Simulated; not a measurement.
# CsOs2: one candidate of a structure search

The task: take a trial cell of CsOs2 to zero force and stress.

Method: DFT PBE, scalar-relativistic, plane waves, PAW.

## (1) The structure to begin with

The structure is cubic, space group F-43m (No. 216). Conventional cell: a = 6.722 Å, b = 6.722 Å, c = 6.722 Å, α = 90.00°, β = 90.00°, γ = 90.00°. Around Cs (site symmetry -43m) lie 4 Os at 2.91 Å. Around Os (site symmetry -43m) lie 4 Cs at 2.91 Å and 4 Os at 2.91 Å. Os (site symmetry -43m) is surrounded by 4 Os at 2.91 Å.

As a file:

```cif
data_structure
_symmetry_space_group_name_H-M 'F-43m'
_symmetry_Int_Tables_number 216
_cell_length_a 6.7218
_cell_length_b 6.7218
_cell_length_c 6.7218
_cell_angle_alpha 90.000
_cell_angle_beta 90.000
_cell_angle_gamma 90.000
_cell_volume 303.71
loop_
_atom_site_label
_atom_site_type_symbol
_atom_site_symmetry_multiplicity
_atom_site_Wyckoff_symbol
_atom_site_fract_x
_atom_site_fract_y
_atom_site_fract_z
_atom_site_occupancy
Cs1 Cs 4 a 0.00000 0.00000 0.00000 1
Os1 Os 4 d 0.25000 0.25000 0.75000 1
Os2 Os 4 b 0.50000 0.00000 0.00000 1
```

Recipe of the guess: species swapped into a database cell of Cu2Se (F-43m, No. 216), with Os on the Cu sites and Cs on the Se sites. Its size is a rough estimate.

## (2) A first look at the guess

Contents of input.yaml:

```yaml
crystal:
  lattice:
    - [0.0, 3.36092374, 3.36092374]
    - [3.36092374, 0.0, 3.36092374]
    - [3.36092374, 3.36092374, 0.0]
  atoms:
    - { symbol: Cs, position: [0.0, 0.0, 0.0] }
    - { symbol: Os, position: [0.25, 0.25, 0.25] }
    - { symbol: Os, position: [0.5, 0.5, 0.5] }
basis:
  ecutwfc: 420
kpoints:
  mp_grid: { grid: [4, 4, 4] }
hamiltonian:
  xc: pbe
scf:
  occupations: { method: gaussian, width: 0.1 }
  lower_state_search: "off"
output:
  forces: true
  stress: true
  eigenvalues: true
```

Launch:

```console
> dft run input.yaml --threads 1 --pin off --max-ram 2048MiB --backend cpu --events-out ev --progress --plain --runs-dir out
```

What it wrote, shortened:

```text
Warning: RAYON_NUM_THREADS=1 ignored (pool sized by the plan → 1); use --threads N
[...]
Pseudopotentials: kind: paw
Pseudopotential: Cs, paw, valence charge 9, recommended cutoff 420 eV (normal), Cs.paw
Pseudopotential: Os, paw, valence charge 16, recommended cutoff 420 eV (normal), Os.paw
Functional definition: PBE
[...]
Crystal: 3 atoms, lattice volume = 75.929 Å³
Basis set: ecut = 420 eV, 1459 PW (Γ), exchange–correlation on 64×64×64 points (8 copies of the dense FFT grid, shifted against one another)
Bands: 25, of which v1, the nominal top of the filled ones, is band 21 counted from 1 (20 counted from 0)
Symmetry: 24 space group operations
Space group: F-43m (ITA 216), of the structure as read, at distance tolerance 4.2e-5 Å
k-points: 8 of 64 (time reversal used)
[...]
SCF iter   1: F=—  HF=-28432.244636 eV  |F-HF|=—  |Δ(HF+E_count)|=         —  Δρ=1.24e-2  dr2=2.03e-1  ethr=1.77e-3  ⟨swp⟩=5.1  Hψ=831  notcnv=0
[...]
SCF iter   7: F=-28432.228469 eV  HF=-28432.228469 eV  |F-HF|=3.86e-9  |Δ(HF+E_count)|=   1.13e-8  Δρ=2.97e-6  dr2=6.40e-9  ethr=2.44e-10  ⟨swp⟩=4.4  Hψ=708  notcnv=0
[...]
SCF converged after 7 iterations
Free energy (F): -28432.228469 eV
[...]
E sigma→0 (E₀):  -28432.217771 eV
Entropy (-TS):   -0.021397 eV (-7.132 meV/atom)
Fermi energy:    13.024121 eV
[...]
--- Forces (eV/Å), atoms counted from 1 ---
  atom   1  Cs    -0.00000000     0.00000000    -0.00000000
  atom   2  Os     0.00000000     0.00000000    -0.00000000
  atom   3  Os     0.00000000     0.00000000     0.00000000
[...]
--- Stress (GPa, compression-positive) ---
       -7.353448       0.000000       0.000000
        0.000000      -7.353448       0.000000
        0.000000      -0.000000      -7.353448
  P = ⅓ Tr σ = -7.3534 GPa (-73.534 kbar)
--- Band table (eV; the first three rows and the last of 8) ---
  k-point 0: bands = ["-73.0487", "-72.6436", "-32.4880", "-32.4880", "-32.4880", "-32.0477", "-32.0477", "-32.0477", "-8.6591", "4.1243", "4.1243", "4.1243", "8.0223", "9.7988", "9.7988", "10.7590", "10.7590", "10.7590", "12.3283", "12.3283", "12.3283", "13.3370", "13.3370", "17.7479", "17.7479"]
[...]
```

Run time: 1.6 s. Hardware: 1 thread of Arm Neoverse V1, shared host; peak memory 0.32 GiB.

From the probe: pressure -7.4 GPa, largest force 0.00 eV/Å, gap on this mesh none (metal). A guess like this is first relaxed loosely on the coarse mesh.

## (3) Rough relaxation on the coarse mesh

input.yaml, as its differences from that of step 2:

```diff
@@ -22 +22,6 @@
   eigenvalues: true
+relax:
+  adjacent_minimum: "off"
+  f_tol: 0.04
+  max_steps: 70
+  cell: { stress_tol: 0.4 }
```

Launch:

```console
> dft run input.yaml --threads 1 --pin off --max-ram 2048MiB --backend cpu --events-out ev --progress --plain --runs-dir out
```

What it wrote:

```text
Warning: RAYON_NUM_THREADS=1 ignored (pool sized by the plan → 1); use --threads N
Engine: dft, aarch64-unknown-linux-gnu
[... 4 set-up lines as earlier in the session ...]
  parameter kappa = 0.804
  parameter beta = 0.06672455060314922
  exchange = pbe_x(kappa = kappa, mu = beta*pi^2/3)
  correlation = pbe_c(beta = beta)
Crystal: 3 atoms, lattice volume = 75.929 Å³
Basis set: ecut = 420 eV, 1459 PW (Γ), exchange–correlation on 64×64×64 points (8 copies of the dense FFT grid, shifted against one another)
Bands: 25, of which v1, the nominal top of the filled ones, is band 21 counted from 1 (20 counted from 0)
[... 2 set-up lines as earlier in the session ...]
k-points: 8 of 64 (time reversal used)
Non-local potential: Cs, projectors of the file, l = 0: 3, l = 1: 2, l = 2: 2, l = 3: 2
Non-local potential: Os, projectors of the file, l = 0: 3, l = 1: 2, l = 2: 2, l = 3: 1
PAW form: soft (Blöchl's): semilocal exchange-correlation on the pseudo side does not see the compensation charge
PAW one-centre angular grid: Cs, 194 points (default); XC on 64 Gauss nodes
PAW one-centre angular grid: Os, 590 points (default); XC on 64 Gauss nodes
Initial density: superposition of atomic densities (neutral atoms: chi_scale 0, normalization atom), corrected by the library's trained network
Initial wavefunctions: pseudopotential atomic-orbital guess
Functional: x = pbe(κ = 0.804, μ = 0.2195149727645171), c = pbe(β = 0.06672455060314922)
SCF iter   1: F=—  HF=-28432.244636 eV  |F-HF|=—  |Δ(HF+E_count)|=         —  Δρ=1.24e-2  dr2=2.03e-1  ethr=1.77e-3  ⟨swp⟩=5.1  Hψ=831  notcnv=0
preconditioner: auto → LDOS  [insulator: Δε(μ)=0.171 eV  Ē_g=5.221 eV  σ=0.100 eV  W_gap=0.55  n_scr=14 (ndim 8)  ℏωp=20.4 eV  f_vac=0.020  D(μ)=3.96/eV (n_scr^D=26)  ε∞_Penn≈16.3  β→1.0]
SCF iter   2: F=—  HF=-28432.228447 eV  |F-HF|=—  |Δ(HF+E_count)|=   1.62e-2  Δρ=3.52e-3  dr2=9.06e-3  ethr=4.95e-4  ⟨swp⟩=1.8  Hψ=270  notcnv=0
SCF iter   3: F=—  HF=-28432.228551 eV  |F-HF|=—  |Δ(HF+E_count)|=   1.04e-4  Δρ=9.33e-4  dr2=1.36e-3  ethr=2.21e-5  ⟨swp⟩=2.0  Hψ=250  notcnv=0
SCF iter   4: F=—  HF=-28432.228485 eV  |F-HF|=—  |Δ(HF+E_count)|=   6.56e-5  Δρ=3.02e-4  dr2=1.30e-4  ethr=3.32e-6  ⟨swp⟩=1.1  Hψ=201  notcnv=0
SCF iter   5: F=—  HF=-28432.228480 eV  |F-HF|=—  |Δ(HF+E_count)|=   5.70e-6  Δρ=7.76e-5  dr2=1.00e-5  ethr=3.16e-7  ⟨swp⟩=1.8  Hψ=232  notcnv=0
SCF iter   6: F=—  HF=-28432.228469 eV  |F-HF|=—  |Δ(HF+E_count)|=   1.03e-5  Δρ=1.35e-5  dr2=3.01e-7  ethr=2.45e-8  ⟨swp⟩=1.2  Hψ=202  notcnv=0
SCF iter   7: F=-28432.228469 eV  HF=-28432.228469 eV  |F-HF|=3.86e-9  |Δ(HF+E_count)|=   1.13e-8  Δρ=2.97e-6  dr2=6.40e-9  ethr=2.44e-10  ⟨swp⟩=4.4  Hψ=708  notcnv=0
SCF 1 converged in 7 iterations: F = -28432.228469 eV  dr2 = 6.40e-9
relax step   1: F+E_penalty+E_count = -28432.22846942 eV  Δ(F+E_penalty+E_count) = +0.000e0 eV  max|allowed force component| = 2.159e-16 eV/Å  Δτ_max = 0.0000 Å  P = -7.353 GPa  Ω = 75.929 Å³  (7 SCF iters, dr2 threshold 1.00e-7 eV, accepted)
Crystal: 3 atoms, lattice volume = 65.357 Å³
Basis set: ecut = 420 eV, 1243 PW (Γ), exchange–correlation on 64×64×64 points (8 copies of the dense FFT grid, shifted against one another)
Initial density: handed on by an earlier stage of this run
Initial wavefunctions: those handed on with the density
iter 1 solved again at ethr=2.41e-4 eV; its pass at ethr=3.10e-3 eV (dr2=9.89e-2 eV) is discarded
SCF iter   1: F=—  HF=-28432.384508 eV  |F-HF|=—  |Δ(HF+E_count)|=         —  Δρ=9.13e-3  dr2=9.81e-2  ethr=2.41e-4  ⟨swp⟩=1.0  Hψ=1028  notcnv=0
preconditioner: auto → LDOS  [insulator: Δε(μ)=0.179 eV  Ē_g=7.238 eV  σ=0.100 eV  W_gap=0.78  n_scr=14 (ndim 8)  ℏωp=23.0 eV  f_vac=0.014  D(μ)=1.98/eV (n_scr^D=14)  ε∞_Penn≈11.1  β→1.0]
SCF iter   2: F=—  HF=-28432.359652 eV  |F-HF|=—  |Δ(HF+E_count)|=   2.49e-2  Δρ=3.49e-3  dr2=1.42e-2  ethr=2.39e-4  ⟨swp⟩=2.0  Hψ=336  notcnv=0
SCF iter   3: F=—  HF=-28432.358152 eV  |F-HF|=—  |Δ(HF+E_count)|=   1.50e-3  Δρ=7.00e-4  dr2=4.76e-4  ethr=3.47e-5  ⟨swp⟩=2.5  Hψ=290  notcnv=0
SCF iter   4: F=—  HF=-28432.358106 eV  |F-HF|=—  |Δ(HF+E_count)|=   4.53e-5  Δρ=8.19e-5  dr2=5.71e-6  ethr=1.16e-6  ⟨swp⟩=2.6  Hψ=328  notcnv=0
SCF iter   5: F=—  HF=-28432.358097 eV  |F-HF|=—  |Δ(HF+E_count)|=   9.81e-6  Δρ=2.07e-5  dr2=3.72e-7  ethr=7.32e-10  ⟨swp⟩=6.1  Hψ=952  notcnv=0
SCF iter   6: F=-28432.358097 eV  HF=-28432.358097 eV  |F-HF|=6.28e-9  |Δ(HF+E_count)|=   1.51e-8  Δρ=5.03e-6  dr2=1.30e-8  ethr=7.32e-10  ⟨swp⟩=4.1  Hψ=656  notcnv=0
SCF 2 converged in 6 iterations: F = -28432.358097 eV  dr2 = 1.30e-8
relax step   2: F+E_penalty+E_count = -28432.35809667 eV  Δ(F+E_penalty+E_count) = -1.296e-1 eV  max|allowed force component| = 2.513e-16 eV/Å  Δτ_max = 0.0000 Å  P = +5.528 GPa  Ω = 65.357 Å³  energy of the carried Pulay correction = +1.675e-3 eV  (6 SCF iters, dr2 threshold 3.00e-7 eV, accepted)
Crystal: 3 atoms, lattice volume = 69.510 Å³
Basis set: ecut = 420 eV, 1363 PW (Γ), exchange–correlation on 64×64×64 points (8 copies of the dense FFT grid, shifted against one another)
iter 1 solved again at ethr=5.85e-5 eV; its pass at ethr=3.10e-3 eV (dr2=2.40e-2 eV) is discarded
SCF iter   1: F=—  HF=-28432.416149 eV  |F-HF|=—  |Δ(HF+E_count)|=         —  Δρ=4.15e-3  dr2=2.43e-2  ethr=5.85e-5  ⟨swp⟩=1.0  Hψ=988  notcnv=0
preconditioner: auto → LDOS  [metal: Δε(μ)=0.075 eV  Ē_g=7.012 eV  σ=0.100 eV  W_gap=0.40  n_scr=14 (ndim 8)  ℏωp=22.3 eV  f_vac=0.026  D(μ)=3.45/eV (n_scr^D=26)  β→1.0]
SCF iter   2: F=—  HF=-28432.410193 eV  |F-HF|=—  |Δ(HF+E_count)|=   5.96e-3  Δρ=1.17e-3  dr2=9.54e-4  ethr=5.85e-5  ⟨swp⟩=2.1  Hψ=290  notcnv=0
SCF iter   3: F=—  HF=-28432.410153 eV  |F-HF|=—  |Δ(HF+E_count)|=   3.97e-5  Δρ=4.27e-4  dr2=1.79e-4  ethr=2.33e-6  ⟨swp⟩=2.0  Hψ=272  notcnv=0
SCF iter   4: F=—  HF=-28432.410131 eV  |F-HF|=—  |Δ(HF+E_count)|=   2.20e-5  Δρ=7.36e-5  dr2=3.87e-6  ethr=4.37e-7  ⟨swp⟩=2.8  Hψ=353  notcnv=0
SCF iter   5: F=-28432.410131 eV  HF=-28432.410131 eV  |F-HF|=9.99e-8  |Δ(HF+E_count)|=   6.39e-7  Δρ=1.59e-5  dr2=1.60e-7  ethr=7.32e-10  ⟨swp⟩=6.9  Hψ=952  notcnv=0
SCF 3 converged in 5 iterations: F = -28432.410131 eV  dr2 = 1.60e-7
relax step   3: F+E_penalty+E_count = -28432.41013052 eV  Δ(F+E_penalty+E_count) = -5.203e-2 eV  max|allowed force component| = 1.766e-16 eV/Å  Δτ_max = 0.0000 Å  P = -1.046 GPa  Ω = 69.510 Å³  energy of the carried Pulay correction = +9.880e-4 eV  (5 SCF iters, dr2 threshold 3.00e-7 eV, accepted)
Crystal: 3 atoms, lattice volume = 68.756 Å³
iter 1 solved again at ethr=1.53e-6 eV; its pass at ethr=3.10e-3 eV (dr2=6.29e-4 eV) is discarded
SCF iter   1: F=—  HF=-28432.412975 eV  |F-HF|=—  |Δ(HF+E_count)|=         —  Δρ=7.05e-4  dr2=6.61e-4  ethr=1.53e-6  ⟨swp⟩=2.1  Hψ=971  notcnv=0
preconditioner: auto → LDOS  [insulator: Δε(μ)=0.098 eV  Ē_g=7.032 eV  σ=0.100 eV  W_gap=0.51  n_scr=14 (ndim 8)  ℏωp=22.4 eV  f_vac=0.023  D(μ)=3.07/eV (n_scr^D=26)  ε∞_Penn≈11.1  β→1.0]
SCF iter   2: F=—  HF=-28432.412820 eV  |F-HF|=—  |Δ(HF+E_count)|=   1.55e-4  Δρ=2.09e-4  dr2=3.42e-5  ethr=1.53e-6  ⟨swp⟩=2.0  Hψ=299  notcnv=0
SCF iter   3: F=—  HF=-28432.412809 eV  |F-HF|=—  |Δ(HF+E_count)|=   1.13e-5  Δρ=6.71e-5  dr2=4.12e-6  ethr=8.33e-8  ⟨swp⟩=2.2  Hψ=306  notcnv=0
SCF iter   4: F=-28432.412808 eV  HF=-28432.412808 eV  |F-HF|=2.48e-7  |Δ(HF+E_count)|=   6.49e-7  Δρ=1.51e-5  dr2=2.82e-7  ethr=7.32e-10  ⟨swp⟩=2.5  Hψ=791  notcnv=0
SCF 4 converged in 4 iterations: F = -28432.412808 eV  dr2 = 2.82e-7
relax step   4: F+E_penalty+E_count = -28432.41280764 eV  Δ(F+E_penalty+E_count) = -2.677e-3 eV  max|allowed force component| = 2.498e-16 eV/Å  Δτ_max = 0.0000 Å  P = -0.031 GPa  Ω = 68.756 Å³  energy of the carried Pulay correction = +1.110e-3 eV  (4 SCF iters, dr2 threshold 3.00e-7 eV, accepted)
Initial wavefunctions: pseudopotential atomic-orbital guess (no wavefunctions were taken with the density)
iter 1 solved again at ethr=1.83e-7 eV; its pass at ethr=3.10e-3 eV (dr2=7.52e-5 eV) is discarded
SCF iter   1: F=—  HF=-28432.411448 eV  |F-HF|=—  |Δ(HF+E_count)|=         —  Δρ=1.81e-4  dr2=3.54e-6  ethr=1.83e-7  ⟨swp⟩=3.0  Hψ=1380  notcnv=0
preconditioner: auto → LDOS  [insulator: Δε(μ)=0.096 eV  Ē_g=7.036 eV  σ=0.100 eV  W_gap=0.50  n_scr=14 (ndim 8)  ℏωp=22.4 eV  f_vac=0.023  D(μ)=3.10/eV (n_scr^D=26)  ε∞_Penn≈11.1  β→1.0]
SCF iter   2: F=—  HF=-28432.411450 eV  |F-HF|=—  |Δ(HF+E_count)|=   1.70e-6  Δρ=2.60e-5  dr2=2.95e-7  ethr=8.64e-9  ⟨swp⟩=2.0  Hψ=366  notcnv=0
SCF iter   3: F=—  HF=-28432.411450 eV  |F-HF|=—  |Δ(HF+E_count)|=   8.65e-8  Δρ=7.94e-6  dr2=4.82e-8  ethr=7.19e-10  ⟨swp⟩=2.0  Hψ=368  notcnv=0
SCF iter   4: F=-28432.411450 eV  HF=-28432.411450 eV  |F-HF|=7.13e-10  |Δ(HF+E_count)|=   1.17e-8  Δρ=1.09e-6  dr2=9.47e-10  ethr=4.68e-12  ⟨swp⟩=3.1  Hψ=834  notcnv=0
SCF 5 converged in 4 iterations: F = -28432.411450 eV  dr2 = 9.47e-10
relax step   5: F+E_penalty+E_count = -28432.41144963 eV  Δ(F+E_penalty+E_count) = +1.358e-3 eV  max|allowed force component| = 2.729e-16 eV/Å  Δτ_max = 0.0000 Å  P = -0.015 GPa  Ω = 68.756 Å³  stress off target by 1.49e-2 GPa  SCF on the basis re-selected at this cell (its energy is not comparable with the rows above)  (4 SCF iters)
basis re-selected at this cell: Δ(F+E_penalty+E_count) = +1.358e-3 eV, ΔP = +0.016 GPa vs the last step (what re-selecting the basis moved, of the pressure what is left beyond the Pulay correction that the steps carried, after the strain that the cell walked since its last selection, with what the two solves' SCF thresholds leave and, on support functions, any second-order correction that the steps lacked; it is no measure of the basis error at this ecutwfc). This SCF's stress stands 1.49e-2 GPa from its target on what of the cell is left free (relax.cell.stress_tol is 4.00e-1 GPa) and its largest allowed force component is 2.73e-16 eV/Å (relax.f_tol is 4.00e-2 eV/Å): within both
SCF converged after 4 iterations
Free energy (F): -28432.411450 eV
Harris-Foulkes:  -28432.411450 eV  (|F-HF|=7.13e-10)
Internal energy: -28432.395942 eV  (E = F + TS)
E sigma→0 (E₀):  -28432.403696 eV
Entropy (-TS):   -0.015508 eV (-5.169 meV/atom)
Fermi energy:    14.914981 eV
--- Per-component energies (eV) ---
  E_band       = -420.948502
  E_kinetic    = 1272.548125
  E_local      = -3147.944072  (includes V_loc(G=0)·N_el)
  E_nonlocal   = 28.114217
  E_hartree    = 1279.418510
  E_xc         = -705.953216
  E_vxc        = -692.329465  (∫ρ·V_xc dr)
  E_paw        = -23090.741970  (= ΣΔE_a)
  E_vpaw       = -440.172348  (= ΣTr[D̂ρ^β])
  E_aug_tail   = -0.000127  (compensation charges beyond the density's cutoff)
  E_ewald      = -4067.837408
  E_smearing   = -0.015508  (= −TS)
  E_closure    = -0.000000  (closes the sum)
  Σ components = -28432.411450   (vs F -28432.411450, Δ=0.00e0)
--- Forces (eV/Å), atoms counted from 1 ---
  atom   1  Cs    -0.00000000     0.00000000    -0.00000000
  atom   2  Os     0.00000000    -0.00000000    -0.00000000
  atom   3  Os     0.00000000     0.00000000    -0.00000000
  max |Σ_I F_I| component: 4.02e-16 eV/Å
--- Stress (GPa, compression-positive) ---
       -0.014888      -0.000000      -0.000000
       -0.000000      -0.014888       0.000000
       -0.000000       0.000000      -0.014888
  P = ⅓ Tr σ = -0.0149 GPa (-0.149 kbar)
--- Band table (eV; the first three rows and the last of 8) ---
  k-point 0: bands = ["-71.3767", "-70.8319", "-30.8455", "-30.8455", "-30.8455", "-30.2529", "-30.2529", "-30.2529", "-7.1231", "5.5925", "5.5925", "5.5925", "9.6761", "11.1013", "11.1013", "12.3052", "12.3052", "12.3052", "14.1334", "14.1334", "14.1334", "15.2635", "15.2635", "19.8769", "19.8769"]
  k-point 1: bands = ["-71.3764", "-70.8322", "-30.8491", "-30.8491", "-30.8449", "-30.2554", "-30.2494", "-30.2494", "-7.0538", "4.9769", "5.5212", "5.5212", "11.1455", "11.5346", "11.5346", "11.6324", "12.1962", "12.1962", "14.3901", "14.3901", "14.4470", "15.1171", "15.1171", "17.0310", "18.7659"]
  k-point 2: bands = ["-71.3761", "-70.8325", "-30.8526", "-30.8526", "-30.8443", "-30.2578", "-30.2459", "-30.2459", "-6.9845", "4.5606", "5.4568", "5.4568", "11.3353", "11.6701", "11.6701", "12.6310", "12.6847", "12.6847", "13.7941", "14.2621", "14.2621", "14.9663", "14.9663", "16.3908", "18.1090"]
  k-point 7: bands = ["-71.3760", "-70.8326", "-30.8623", "-30.8608", "-30.8297", "-30.2713", "-30.2384", "-30.2380", "-6.9582", "4.9719", "5.2810", "5.4312", "10.4843", "11.6846", "11.6897", "11.7863", "12.0647", "13.3563", "13.5303", "13.8915", "15.2117", "15.2857", "16.0411", "16.5151", "17.1056"]
--- Relaxed structure (4 steps of the walk, 4 accepted, 1 SCFs on fresh bases) ---
  F+E_penalty+E_count = -28432.41144963 eV   max|allowed force component| = 2.729e-16 eV/Å   (the final SCF, on the basis selected at the relaxed cell)
  cell:  # Å, volume = 68.7556 Å³
    - [-2.2399448259939344e-33, 3.2515676591795715, 3.2515676591795715]
    - [3.2515676591795715, -3.5402740879669825e-33, 3.2515676591795715]
    - [3.2515676591795715, 3.2515676591795715, -1.3492640721906245e-33]
  atoms:
    - { symbol: Cs, position: [1.1743256437718412e-33, -8.376670552828618e-34, -1.120205586993471e-33] }
    - { symbol: Os, position: [0.25, 0.25, 0.25] }
    - { symbol: Os, position: [0.5, 0.5, 0.5] }
```

Wall time 9.2 s (1 thread of Arm Neoverse V1, shared host); peak memory 0.33 GiB.

Relaxation path:

| step | energy from step 1 (eV/cell) | largest force component (eV/Å) | pressure (GPa) | volume (Å³) |
| --- | --- | --- | --- | --- |
| 1 | 0.0000 | 0.0000 | -7.35 | 75.93 |
| 2 | -0.1296 | 0.0000 | 5.53 | 65.36 |
| 3 | -0.1817 | 0.0000 | -1.05 | 69.51 |
| 4 | -0.1843 | 0.0000 | -0.03 | 68.76 |
| 5 | -0.1830 | 0.0000 | -0.01 | 68.76 |

Step 1 is the start. Step 5 repeats the geometry before it on a plane-wave basis chosen anew for that cell, so its energy need not be comparable with the rows above.

Lengths and angles in the start's conventional setting:

|  | before | after | change |
| --- | --- | --- | --- |
| a (Å) | 6.722 | 6.503 | -3.3 % |
| b (Å) | 6.722 | 6.503 | -3.3 % |
| c (Å) | 6.722 | 6.503 | -3.3 % |
| volume (Å³/atom) | 25.31 | 22.92 | -9.4 % |
| shortest distance (Å) | 2.911 | 2.816 | -3.3 % |
| space group (0.01 Å) | F-43m | F-43m | same |

The run keeps the 24 symmetry operations of the start, so it could not have lowered the symmetry.

## (4) Spin check on a coarse mesh

Contents of input.yaml:

```yaml
crystal:
  lattice:
    - [0.0, 3.2515676592, 3.2515676592]
    - [3.2515676592, 0.0, 3.2515676592]
    - [3.2515676592, 3.2515676592, 0.0]
  atoms:
    - { symbol: Cs, position: [0.0, 0.0, 0.0] }
    - { symbol: Os, position: [0.75, 0.75, 0.75], spin: 1.0 }
    - { symbol: Os, position: [0.5, 0.5, 0.5], spin: 1.0 }
basis:
  ecutwfc: 420
kpoints:
  mp_grid: { grid: [4, 4, 4] }
hamiltonian:
  xc: pbe
scf:
  occupations: { method: gaussian, width: 0.1 }
  lower_state_search: "off"
output:
  forces: true
  stress: true
  eigenvalues: true
  populations: true
magnetization:
  spin_polarized: true
```

Launch:

```console
> dft run input.yaml --threads 1 --pin off --max-ram 2048MiB --backend cpu --events-out ev --progress --plain --runs-dir out
```

What it wrote, shortened:

```text
[...]
SCF converged after 17 iterations
Magnetization: 0.0000 μB (20.5000 up, 20.5000 down)
Absolute magnetization: 0.0000 μB (∫|ρ↑−ρ↓|, with the PAW one-centre terms)
Spin contamination: 0.0000 ħ² per cell (⟨S²⟩ above its minimum at these occupations)
Per-site moments (μB) at R_I (Å): [(5.460976315348363e-8, 1.1615753304338292), (3.592142345486528e-6, 1.1615753304338292), (4.028600696193143e-6, 1.1615753304338294)]
Free energy (F): -28432.411450 eV
[...]
E sigma→0 (E₀):  -28432.403696 eV
Entropy (-TS):   -0.015508 eV (-5.169 meV/atom)
Fermi energy:    14.915004 eV
[...]
--- Forces (eV/Å), atoms counted from 1 ---
  atom   1  Cs     0.00000000    -0.00000000     0.00000000
  atom   2  Os    -0.00000000     0.00000000     0.00000000
  atom   3  Os    -0.00000000     0.00000000     0.00000000
[...]
--- Stress (GPa, compression-positive) ---
       -0.014801      -0.000000       0.000000
        0.000000      -0.014801      -0.000000
        0.000000      -0.000000      -0.014801
  P = ⅓ Tr σ = -0.0148 GPa (-0.148 kbar)
--- Band table (eV; the first three rows and the last of 16) ---
  k-point 0 ↑: bands = ["-71.3766", "-70.8319", "-30.8455", "-30.8455", "-30.8455", "-30.2528", "-30.2528", "-30.2528", "-7.1231", "5.5925", "5.5925", "5.5925", "9.6761", "11.1013", "11.1013", "12.3052", "12.3052", "12.3052", "14.1334", "14.1334", "14.1334", "15.2636", "15.2636", [...]
--- Löwdin populations: 3 sites ---
  site symbol       q [e]    m [muB]
     0     Cs      8.1963    -0.0000
     1     Os     16.2003     0.0000
     2     Os     16.0310     0.0000
  spilling = 0.013962 (of n_electrons = 41.000000)
```

Wall time 5.8 s (1 thread of Arm Neoverse V1, shared host); peak memory 0.33 GiB.

Site by site:

```tsv
atom	Löwdin electrons
Cs1	8.20
Os2	16.20
Os3	16.03
```

The Löwdin counts miss 0.57 of the 41 electrons, which the atomic orbitals do not span, so they are no charges.

The same cell is solved with trial moments on Os. The largest site moment that stays is 0.00 μB and the cell's total 0.00 μB. The workflow keeps spin only above 0.25 μB on a site, so the next run goes without spin.

(Continued in part 2 of 2.)
